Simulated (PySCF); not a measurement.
**C₃H₂BrPS: electronic excitations and core binding energies**

Wanted: the electronic excitations and core binding energies of C₃H₂BrPS (`Brc1cpcs1`), by calculation.

Programs: PySCF 2.14.0, with density-fitted response routines of our own. Each step states its level of theory. These are calculated values for one molecule in the gas phase, unless marked as measured. Atoms are numbered from 0 throughout.

## Step 1: The starting structure

8 atoms, charge 0, multiplicity 1; geometry from: GFN2-xTB.

Bonds of the start (Å): Br0–C1 1.89, C1–C2 1.35, C2–P3 1.77, P3–C4 1.71, C4–S5 1.71, S5–C1 1.73, C2–H6 1.08, C4–H7 1.08.

## Step 2: TDDFT and polarisability: CAM-B3LYP/def2-SVPD

Job settings and geometry (Å):

```
{"job": {"kind": "uv", "xc": "CAM-B3LYP", "basis": "def2-SVPD", "nstates": 8, "ntriplets": 3}, "charge": 0, "multiplicity": 1}
Br     2.810714    -0.702622    -0.216895
C      0.975990    -0.257329    -0.082137
C      0.502037     0.953448     0.291552
P     -1.254820     1.133565     0.345256
C     -1.522993    -0.475905    -0.151971
S     -0.174741    -1.485787    -0.463160
H      1.165092     1.765362     0.543028
H     -2.492223    -0.921319    -0.290237
```

Level: TDDFT CAM-B3LYP/def2-SVPD, vertical, gas phase, core orbitals frozen in the response.

The run is started by

```console
$ OMP_NUM_THREADS=1 python probes_run.py task.json out
```

One launch serves the whole session: the jobs run in the order shown.

**Question.** This job is followed by: delta-SCF UKS SCAN, pcX-2 on the ionised atom, pcseg-1 elsewhere, spin-free X2C. What will the session give for the following? lowest singlet (CAM-B3LYP/def2-SVPD); brightest single state of those computed; lowest triplet; surface potential, least and greatest; C1s binding energies, SCAN/pcX-2; P1s binding energies, SCAN/pcX-2; P2p binding energies, SCAN/pcX-2; S1s binding energies, SCAN/pcX-2; S2p binding energies, SCAN/pcX-2.

As calculated:

| quantity | value |
| --- | --- |
| lowest singlet (CAM-B3LYP/def2-SVPD) | 4.80 eV (259 nm), f = 0.084 |
| brightest single state of those computed | state 6, 6.12 eV, f = 0.276 |
| lowest triplet | 2.95 eV |
| surface potential, least and greatest | -0.41 V and 1.29 V |
| C1s binding energies, SCAN/pcX-2 | C1 292.11, C4 290.76, C2 290.42 eV |
| P1s binding energies, SCAN/pcX-2 | P3 2149.80 eV |
| P2p binding energies, SCAN/pcX-2 | P3 136.55 eV |
| S1s binding energies, SCAN/pcX-2 | S5 2478.45 eV |
| S2p binding energies, SCAN/pcX-2 | S5 170.90 eV |

**Reading.** The lowest singlet, at 4.80 eV, is HOMO→LUMO 0.94 and is bright; of the 8 states computed, the strongest absorption comes from state 6 at 6.12 eV. The lowest triplet lies 1.85 eV below the lowest singlet (triplets in Tamm-Dancoff, singlets in full TDDFT). By nearest atom (CAM-B3LYP/def2-SVPD), the HOMO sits on P3 27 %; C4 25 % and the LUMO on P3 29 %; C4 26 %. C1 (aromatic carbon bearing bromine) binds its C1s electron 1.69 eV more tightly than C2 (aromatic CH).

Of two timed runs behind this (inputs of 8 atoms), the shorter took 74 s of wall time and the longer 3.2 min, on one thread (processor not recorded). For example: TDDFT CAM-B3LYP/def2-SVPD, 74 s.
